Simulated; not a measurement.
This script makes vertical energies of changing the electron count of CH₂ClFTe, SMILES FC(Cl)[TeH] with the Python package of the program (0.2.0).

Contents of `ch2clfte.xyz`:
```text
6

F     0.23200   -1.87600   -0.28530
C     0.30060   -0.46680   -0.14030
Cl    1.15660   -0.11540    1.34940
Te   -1.57140    0.42870   -0.04480
H     0.86080   -0.04710   -1.01930
H    -0.93660    2.01250    0.09400
```

The script, `ip.py`:
```python
"""Vertical ionisation energy and electron affinity of CH2ClFTe."""

import logging
import sys

import dft as az

logging.basicConfig(stream=sys.stdout, format="%(levelname)s:%(name)s:%(message)s")
log = logging.getLogger("ch2clfte")
log.setLevel(logging.INFO)


def energy(molecule, charge=0, unpaired=0):
    calc = molecule.calculation().basis(gaussian="def2-SVPD").functional("pbe0").accuracy("medium")
    if charge:
        calc = calc.charge(charge)
    if unpaired:
        calc = calc.spin("collinear", total=unpaired)
    report = calc.run().report
    if report["published_state_doubts"]:
        print("  doubts:", report["published_state_doubts"])
    return report["free_energy_ev"]

mol = az.Crystal.molecule_from_extxyz("ch2clfte.xyz")

# delta-SCF style differences, no relaxation
parent = energy(mol, 0, 0)
cation = energy(mol, 1, 1)
log.info(f"E(N)   = {parent:.5f} eV")
log.info(f"E(N-1) = {cation:.5f} eV  (1 unpaired)")
log.info(f"vertical ionisation energy {cation - parent:.3f} eV")
anion = energy(mol, -1, 1)
log.info(f"E(N+1) = {anion:.5f} eV  (1 unpaired)")
log.info(f"vertical electron affinity {parent - anion:.3f} eV" + ("" if anion < parent else " (unbound in this basis)"))
log.info(f"fundamental gap IP - EA = {cation + anion - 2 * parent:.3f} eV")
```

What does it cost to change the electron count at this fixed geometry?

At this unrelaxed geometry removing an electron costs 8.82 eV and an added one is unbound in this basis (by 0.20 eV).

The run itself:

```console
$ python ip.py
INFO:ch2clfte:E(N)   = -23587.17783 eV
INFO:ch2clfte:E(N-1) = -23578.35841 eV  (1 unpaired)
INFO:ch2clfte:vertical ionisation energy 8.819 eV
INFO:ch2clfte:E(N+1) = -23586.97404 eV  (1 unpaired)
INFO:ch2clfte:vertical electron affinity -0.204 eV (unbound in this basis)
INFO:ch2clfte:fundamental gap IP - EA = 9.023 eV
```

Caveats:
- The settings weren't tested for convergence.
- The geometry is a force-field or estimated start, not a minimum of this method, and the basis set is short of its limit. All parts are taken at fixed geometry, without zero-point energy. At an unrelaxed start these energies can be a whole eV from those at the minimum, and a small affinity can change sign.
- def2 sets replace the cores of elements past krypton by effective core potentials.
- A negative electron affinity means that the anion is unbound here; its size hangs on the basis and tends to about zero as the basis grows, and so does its part in any gap built on it.
- It ran for 36 s on 1 thread of Arm Neoverse V1 (shared host), peak memory 0.47 GiB.

(Lines on the test bed's own set-up are left out of the output.)
